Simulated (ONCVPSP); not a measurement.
# An ONCV potential for zirconium, from input to tests

Task: generate the file, and judge it by its errors in other configurations, its logarithmic derivatives, its ghosts and its cutoff.

Method: ONCVPSP 4.0.1.1 (patched build), PBE, scalar-relativistic.

### Step 1. The design

Typed settings, in words:

```
element                 : zirconium (Zr, Z = 40)
type                    : optimised norm-conserving Vanderbilt (ONCV)
frozen core             : [Kr]
valence charge          : 4
reference configuration : 4d2 5s2
partial waves           : 5s: rc 3.35 bohr, ncon 5, nbas 9, qcut 1.8 1/bohr, 2 projectors, debl 3.9 Ha; p scattering state at 0.43 Ha: rc 3.40 bohr, ncon 4, nbas 7, qcut 2.7 1/bohr, 1 projector; 4d: rc 2.70 bohr, ncon 4, nbas 8, qcut 6.7 1/bohr, 2 projectors, debl 1.7 Ha
local potential         : polynomial inside 2.50 bohr (lpopt 5, dvloc0 -1 Ha)
core correction         : Teter function, fcfact 3.5, rcfact 1.3
```

The outer shells as boxes (Hund's rule for the drawing; the calculation is spin-unpolarised):

```
[Kr] core
4d [↑ ][↑ ][  ][  ][  ]
5s [↑↓]
```

The nodes and maxima of the atom's own shells, from an earlier all-electron run, set the scale for the radii.

All-electron outer shells of the reference configuration (PBE, scalar-relativistic, ld1.x):

```tsv
shell	level (eV)	outermost node (bohr)	outermost maximum (bohr)
4p	-32.46	0.56	1.17
5s	-4.44	1.47	3.15
4d	-3.60	0.58	1.59
5p	-1.47	1.70	4.15
```

### Step 2. Generating the potential

Zr.dat reads:

```
# ATOM AND REFERENCE CONFIGURATION
# atsym  z   nc   nv     iexc    psfile
  Zr 40.00    8    2        4      upf
#
#   n    l    f
    1    0    2.00
    2    0    2.00
    2    1    6.00
    3    0    2.00
    3    1    6.00
    3    2   10.00
    4    0    2.00
    4    1    6.00
    4    2    2.00
    5    0    2.00
#
# PSEUDOPOTENTIAL AND OPTIMIZATION
# lmax
    2
#
#   l,   rc,      ep,       ncon, nbas, qcut
    0    3.35    0.00    5    9    1.80
    1    3.40    0.43    4    7    2.70
    2    2.70    0.00    4    8    6.70
#
# LOCAL POTENTIAL
# lloc, lpopt,  rc(5),   dvloc0
    4    5    2.50   -1.00
#
# VANDERBILT-KLEINMAN-BYLANDER PROJECTORs
# l, nproj, debl
    0    2    3.90
    1    1    1.30
    2    2    1.70
#
# MODEL CORE CHARGE
# icmod, fcfact, rcfact
    3    3.50    1.30
#
# LOG DERIVATIVE ANALYSIS
# epsh1, epsh2, depsh
   -2.00    5.00    0.02
#
# OUTPUT GRID
# rlmax, drl
    6.00    0.01
#
# TEST CONFIGURATIONS
# ncnf
    4
# nvcnf
#   n    l    f
    2
    4    2    2.00
    5    0    1.00
#
    2
    4    2    2.00
    5    0    0.00
#
    2
    4    2    1.00
    5    0    0.00
#
    3
    4    2    2.00
    5    0    1.00
    5    1    1.00
#
```

On the command line:

```sh
$ oncvpsp.x < Zr.dat > Zr.out
```

The output, Zr.out (without the consistency checks and plot data):

```text
ONCVPSP  (Optimized Norm-Conservinng Vanderbilt PSeudopotential)
scalar-relativistic version 4.0.1.1, modified

#   n    l    f        energy (Ha)
    1    0    2.00    -6.5506183E+02
    2    0    2.00    -9.0765108E+01
    2    1    6.00    -8.0938731E+01
    3    0    2.00    -1.4875042E+01
    3    1    6.00    -1.1673703E+01
    3    2   10.00    -6.4203814E+00
    4    0    2.00    -2.0030206E+00
    4    1    6.00    -1.1929449E+00
    4    2    2.00    -1.3226204E-01
    5    0    2.00    -1.6314901E-01

Reference configufation results
  iterations    22
  all-electron total energy (Ha)   -3.59853098D+03

Begin loop to  construct optimized pseudo wave functions
and semi-local pseudopoentials for all angular momenta

   Wellstate for l =  0  n =  9
     eigenvalue =   3.7369
     asymptotic potential =   4.2369
     half-point radius =  5.5448

Calculating optimized projector #   1

 for l=   0

    Fraction of norm inside rc  0.438131
    Optimizing pswf for qcut=   1.81 a_B^-1,  ecut=   1.63 Ha
    Residual kinetic energy error=  3.27D-03 Ha

    Energy error per electron        Cutoff
         Ha          eV             Ha
         0.01000     0.27211        1.19
         0.00100     0.02721        3.47
         0.00010     0.00272       15.85
         0.00001     0.00027       19.47

Calculating optimized projector #   2

 for l=   0

    Fraction of norm inside rc  0.162076
    Optimizing pswf for qcut=   1.81 a_B^-1,  ecut=   1.63 Ha
    Residual kinetic energy error=  1.02D+00 Ha

    Energy error per electron        Cutoff
         Ha          eV             Ha
         0.01000     0.27211       12.12
         0.00100     0.02721       22.88
         0.00010     0.00272       25.90
         0.00001     0.00027       28.30

WARNING wellstate: moderately localized bound state found for n= 5 l=  1
WARNING scattering state with energy  0.05000000
WARNING will be used for the first projector

   Wellstate for l =  1  n =  6
     eigenvalue =   0.0500
     asymptotic potential =   0.5500
     half-point radius = 25.4348

Calculating optimized projector #   1

 for l=   1

    Fraction of norm inside rc  0.071521
    Optimizing pswf for qcut=   2.70 a_B^-1,  ecut=   3.63 Ha
    Residual kinetic energy error=  1.47D-06 Ha

    Energy error per electron        Cutoff
         Ha          eV             Ha
         0.01000     0.27211        0.32
         0.00100     0.02721        1.27
         0.00010     0.00272        2.33
         0.00001     0.00027        3.06

   Wellstate for l =  2  n =  6
     eigenvalue =   1.5677
     asymptotic potential =   2.0677
     half-point radius =  4.5713

Calculating optimized projector #   1

 for l=   2

    Fraction of norm inside rc  0.715467
    Optimizing pswf for qcut=   6.71 a_B^-1,  ecut=  22.48 Ha
    Residual kinetic energy error=  3.16D-09 Ha

    Energy error per electron        Cutoff
         Ha          eV             Ha
         0.01000     0.27211        9.26
         0.00100     0.02721       12.43
         0.00010     0.00272       15.05
         0.00001     0.00027       17.14

Calculating optimized projector #   2

 for l=   2

    Fraction of norm inside rc  0.272019
    Optimizing pswf for qcut=   6.71 a_B^-1,  ecut=  22.48 Ha
    Residual kinetic energy error=  1.06D-07 Ha

    Energy error per electron        Cutoff
         Ha          eV             Ha
         0.01000     0.27211       11.07
         0.00100     0.02721       14.26
         0.00010     0.00272       17.00
         0.00001     0.00027       19.15

Construct Vanderbilt / Kleinmman-Bylander projectors

B matrix Hermiticity error, ll=   0
   1   2   -6.5180E-05

  Orthonormal projector coefficients  5.8610E+00  1.2630E+00

B matrix Hermiticity error, ll=   2
   1   2   -8.7848E-05

  Orthonormal projector coefficients -9.5116E-01  8.7745E-02

Model core correction analysis
  based on d2Exc/dn_idn_j

d2excae - all-electron derivatives

   -1.900749D-02   -1.276904D-02
   -1.276576D-02   -2.559398D-02

d2excps - pseudofunction derivatives with no core correction

   -4.525333D-02   -1.626556D-02
   -1.626560D-02   -2.636216D-02

rms 2nd derivative error    1.335953E-02

rmatch, rhocmatch    2.2255    0.2258

Teter function model core charge with specified parameters

d2excps - pseudofunction derivatives with core correction

   -3.206360D-02   -1.416687D-02
   -1.416281D-02   -2.567296D-02

rms 2nd derivative error    6.602535E-03

Pseudoatom total energy   -2.829326

Diagnostic tests using Vanderbilt-Kleinman-Bylander pseudopotentials
  1 or more projectors used as specified by nproj input data

   l    rcore       rmatch      e in        delta e   norm test  slope test

   0   3.3627123   3.4648116  -0.1631490  -0.0000003   1.0000032   1.0000093
   0   3.3627123   3.4648116   3.7368510   0.0000201   1.0000281   1.0000281

   1   3.4031859   3.5065140   0.0500000   0.0000005   1.0000007   1.0000007

   2   2.7112053   2.7935234  -0.1322620  -0.0000002   1.0000437   1.0000467
   2   2.7112053   2.7935234   1.5677380   0.0000150   1.0000511   1.0000511

 Testing for bound ghosts
   n   l    E NL Schr. Eq   E Basis Diag.   E Cutoff

   1   0       -0.163149       -0.162584     30.71

       1                       -0.049345     13.20  WARNING - GHOST(-)

   3   2       -0.132262       -0.131581     46.87

 Testing for highly-localized positive-energy ghosts
       l    <radius>/rc     E Basis Diag.   E Cutoff

       0        0.885911        2.239303     30.71  WARNING - GHOST(+)

       1        0.608669        0.187865     13.20  WARNING - GHOST(+)

Test configuration 0

   n   l     f        eae           eps        diff
   1   0  2.0000 -655.06182565
   2   0  2.0000  -90.76510844
   2   1  6.0000  -80.93873135
   3   0  2.0000  -14.87504184
   3   1  6.0000  -11.67370344
   3   2 10.0000   -6.42038136
   4   0  2.0000   -2.00302059
   4   1  6.0000   -1.19294487
   4   2  2.0000   -0.13226204   -0.13226222   -1.82D-07
   5   0  2.0000   -0.16314901   -0.16314928   -2.71D-07

    Total energies and differences
      AE_ref= -3.59853098D+03  AE_tst= -3.59853098D+03  dif=  0.00D+00
      PS_ref= -2.82932641D+00  PS_tst= -2.82932641D+00  dif= -1.02D-14
      PSP excitation error=  1.02D-14

Test configuration 1

   n   l     f        eae           eps        diff
   1   0  2.0000 -655.30965741
   2   0  2.0000  -91.01055422
   2   1  6.0000  -81.18433961
   3   0  2.0000  -15.12067150
   3   1  6.0000  -11.91930684
   3   2 10.0000   -6.66581313
   4   0  2.0000   -2.24831199
   4   1  6.0000   -1.43842228
   4   2  2.0000   -0.36685036   -0.36664824    2.02D-04
   5   0  1.0000   -0.36546398   -0.36528719    1.77D-04

    Total energies and differences
      AE_ref= -3.59853098D+03  AE_tst= -3.59826868D+03  dif=  2.62D-01
      PS_ref= -2.82932641D+00  PS_tst= -2.56704164D+00  dif=  2.62D-01
      PSP excitation error=  1.10D-05

Test configuration 2

   n   l     f        eae           eps        diff
   1   0  2.0000 -655.60251622
   2   0  2.0000  -91.30033187
   2   1  6.0000  -81.47432123
   3   0  2.0000  -15.41027674
   3   1  6.0000  -12.20886567
   3   2 10.0000   -6.95516886
   4   0  2.0000   -2.53524430
   4   1  6.0000   -1.72426830
   4   2  2.0000   -0.63575278   -0.63519921    5.54D-04

    Total energies and differences
      AE_ref= -3.59853098D+03  AE_tst= -3.59779313D+03  dif=  7.38D-01
      PS_ref= -2.82932641D+00  PS_tst= -2.09239037D+00  dif=  7.37D-01
      PSP excitation error=  9.09D-04

Test configuration 3

   n   l     f        eae           eps        diff
   1   0  2.0000 -656.08533336
   2   0  2.0000  -91.79080617
   2   1  6.0000  -81.96427541
   3   0  2.0000  -15.89506819
   3   1  6.0000  -12.69360910
   3   2 10.0000   -7.44067902
   4   0  2.0000   -2.99690707
   4   1  6.0000   -2.17450472
   4   2  1.0000   -1.03641332   -1.03993754   -3.52D-03

    Total energies and differences
      AE_ref= -3.59853098D+03  AE_tst= -3.59696163D+03  dif=  1.57D+00
      PS_ref= -2.82932641D+00  PS_tst= -1.25922362D+00  dif=  1.57D+00
      PSP excitation error= -7.53D-04

Test configuration 4

psatom: WARNING lschvkbb convergence error n,l,iter=   2   1   2
ea(ii),et,emin,emax -2.301096E-01 -2.531205E-01 -2.531205E-01 -2.531205E-01
run_config: WARNING for fully non-local PS atom, stg. 2
 WARNING no output for configuration 5
```

Wall time 4.3 s (1 thread of AMD EPYC 9R45, shared host).

The projector energies used in the p channel were 0.050 Ha; the program set a typed value aside.

All-electron and pseudo partial waves u(r) = r·R(r), from the program's wave files:

```
r (bohr)    5s AE   5s PS    4d AE   4d PS
   0.170  -0.0372  0.0150  -0.2160  0.0052
   0.340   0.1666  0.0293  -0.2855  0.0388
   0.510   0.0311  0.0441  -0.1014  0.1163
   0.680  -0.1613  0.0624   0.1405  0.2342
   0.850  -0.2620  0.0869   0.3506  0.3724
   1.020  -0.2604  0.1182   0.5055  0.5043
   1.190  -0.1874  0.1544   0.6055  0.6076
   1.360  -0.0769  0.1931   0.6604  0.6713
   1.530   0.0454  0.2334   0.6817  0.6966
   1.700   0.1635  0.2768   0.6799  0.6928
   1.870   0.2689  0.3251   0.6629  0.6711
   2.040   0.3580  0.3783   0.6368  0.6405
   2.210   0.4302  0.4330   0.6055  0.6066
   2.380   0.4862  0.4837   0.5717  0.5719
   2.550   0.5276  0.5254   0.5373  0.5373
   2.720   0.5563  0.5554   0.5032  0.5031
   2.890   0.5740  0.5738   0.4700  0.4700
   3.060   0.5823  0.5823   0.4381  0.4381
   3.230   0.5828  0.5828   0.4075  0.4075
   3.400   0.5766  0.5766   0.3785  0.3785
   3.570   0.5652  0.5652   0.3509  0.3509
   3.740   0.5495  0.5495   0.3249  0.3249
   3.910   0.5305  0.5305   0.3003  0.3003
   4.080   0.5090  0.5090   0.2773  0.2773
   4.250   0.4859  0.4859   0.2557  0.2557
   4.420   0.4616  0.4616   0.2355  0.2355
```

Densities times 4π (e/bohr³); a dash where the program caps the true core:

```
r (bohr)  pseudo valence  true core  model core
   0.170         0.01738          –      0.7816
   0.510           0.119          –      0.7161
   0.850          0.4048          –      0.6001
   1.190          0.5551          –      0.4587
   1.530          0.4612      2.286       0.318
   1.870           0.318     0.7643      0.1985
   2.210          0.2275     0.2383      0.1103
   2.550          0.1737    0.07269     0.05359
   2.890          0.1317    0.02215     0.02216
   3.230         0.09695   0.006791    0.007433
   3.570         0.06945   0.002095    0.001838
   3.910         0.04862  0.0006507    0.000261
   4.250         0.03338   0.000203   4.537e-06
```

### Step 3. Transferability, from the output's test configurations

1 test gave no usable energy difference (4d2 5s1 5p1).

Energies count from the reference configuration 4d2 5s2; the error is all-electron less pseudo.

```tsv
valence configuration	charge	ΔE all-electron (eV)	error AE − PS (meV)
4d2 5s1	+1	7.137	+0.3
4d2 5s0	+2	20.078	+25
4d1 5s0	+3	42.704	-20
```

### Step 4. Logarithmic derivatives

Taken from the files of the generation run. The phase is arctan(r·R′/R) of the radial function R, unwrapped, with energies in Ha. A pole is an energy at which the radial function vanishes at the test radius. The pseudo phase is shifted by a multiple of π to meet the all-electron one at the reference energy. Levels narrower than the energy grid can be missing from the poles. The last column is the largest difference on the grid between −0.5 and +0.5 Ha.

| channel | radius (bohr) | reference (Ha) | poles AE | poles PS | window around the reference with phases within 0.05 rad (Ha) | largest difference near zero (rad) |
| --- | --- | --- | --- | --- | --- | --- |
| s | 3.40 | -0.16 | 0.44, 3.04 | 0.40, 1.99, 3.06 | below 0.7 | 0.013 |
| p | 3.44 | 0.05 | -1.18, 0.81, 3.41 | 0.17, 0.90, 3.21 | -0.1 to 0.1 | 3.102 |
| d | 2.74 | -0.13 | 0.16, 2.92 | 0.16, 2.92 | below 4.4 | 0.000 |

Phases (rad) along the scan:

```
E (Ha)    p AE     p PS    s AE     s PS
 -1.98   1.385   -1.754   1.415    1.377
 -1.62   1.354   -1.780   1.349    1.345
 -1.26   1.234   -1.821   1.297    1.293
 -0.90  -1.864   -1.893   1.191    1.186
 -0.54  -2.031   -2.062   0.839    0.829
 -0.18  -2.750   -2.802  -0.861   -0.861
  0.18  -4.287   -4.860  -1.441   -1.448
  0.54  -4.611   -7.722  -1.608   -1.633
  0.90  -4.741   -7.854  -1.750   -1.870
  1.26  -4.862   -7.963  -2.123   -3.777
  1.62  -5.166   -8.191  -4.038   -4.539
  1.98  -7.119  -10.123  -4.498   -4.708
  2.34  -7.642  -10.797  -4.613   -7.522
  2.70  -7.757  -10.915  -4.672   -7.796
  3.06  -7.814  -10.975  -4.715   -7.853
  3.42  -7.855  -11.022  -4.755   -7.897
  3.78  -7.894  -11.077  -4.806   -7.948
  4.14  -7.944  -11.180  -4.900   -8.044
  4.50  -8.036  -11.732  -5.269   -8.547
  4.86  -8.422  -13.783  -7.314  -10.684
```

### Step 5. Convergence and ghost test

Read off the output, the cutoffs (Ha) at which the residual kinetic energy of the hardest occupied pseudo-wave falls to 1 and 0.1 mHa per electron: 12 Ha and 16 Ha.

The program's own ghost test: no bound ghost flagged but for a GHOST(-) flag that falls on a real empty level of the atom; GHOST(+) flagged for s at 60.9 eV, p at 5.1 eV.

Cutoff (Ha) at which the first wave of each channel reaches a given error (Ha per electron):

```
  error     s    p     d
1.0e-02   1.2  0.3   9.3
3.2e-03   1.7  0.5  10.9
1.0e-03   3.5  1.3  12.4
3.2e-04   8.9  2.0  13.7
1.0e-04  15.8  2.3  15.1
3.2e-05  18.2  2.7  16.1
1.0e-05  19.5  3.1  17.1
```

### Step 6. Summary of results

```
                                                quantity                                   value
  cutoffs for 1 and 0.1 mHa per electron, occupied waves                         12 Ha and 16 Ha
                                            bound ghosts                              none found
                                          GHOST(+) flags                   s at 61 eV, p at 5 eV
                            largest test error (AE − PS)  +25 meV, for 4d2 5s0 (1 test unsolved)
largest phase difference near zero energy, channels read                               3.102 rad
 rms error of d²Exc/dn², without and with the model core                      13.36 and 6.60 mHa
                 projector energies reset by the program                             p: 0.050 Ha
```

The worst unpolarised test, 4d2 5s0, is off by 25 meV on 20.1 eV; by total energies transferability rates as good where solved. Of the tests 1 gave no usable energy difference, which is a warning in itself. By its cutoff, 12 Ha for the looser tolerance, it is soft on the atom. At the looser tolerance the 4d wave is the slowest; 5s needs 3 Ha. No bound ghost shows below the valence levels. Of the channels read, p scatters worst near zero energy, by up to 3.10 rad (at the energies tabulated). A step near π is an extra or missing state, not a misfit of shape. The pseudo curves have poles with no partner nearby in the atom's: s at 1.99 Ha, p at 0.17 Ha. At positive energy that is a spurious or a displaced resonance. The program also flags highly localised states, GHOST(+) (s, p).
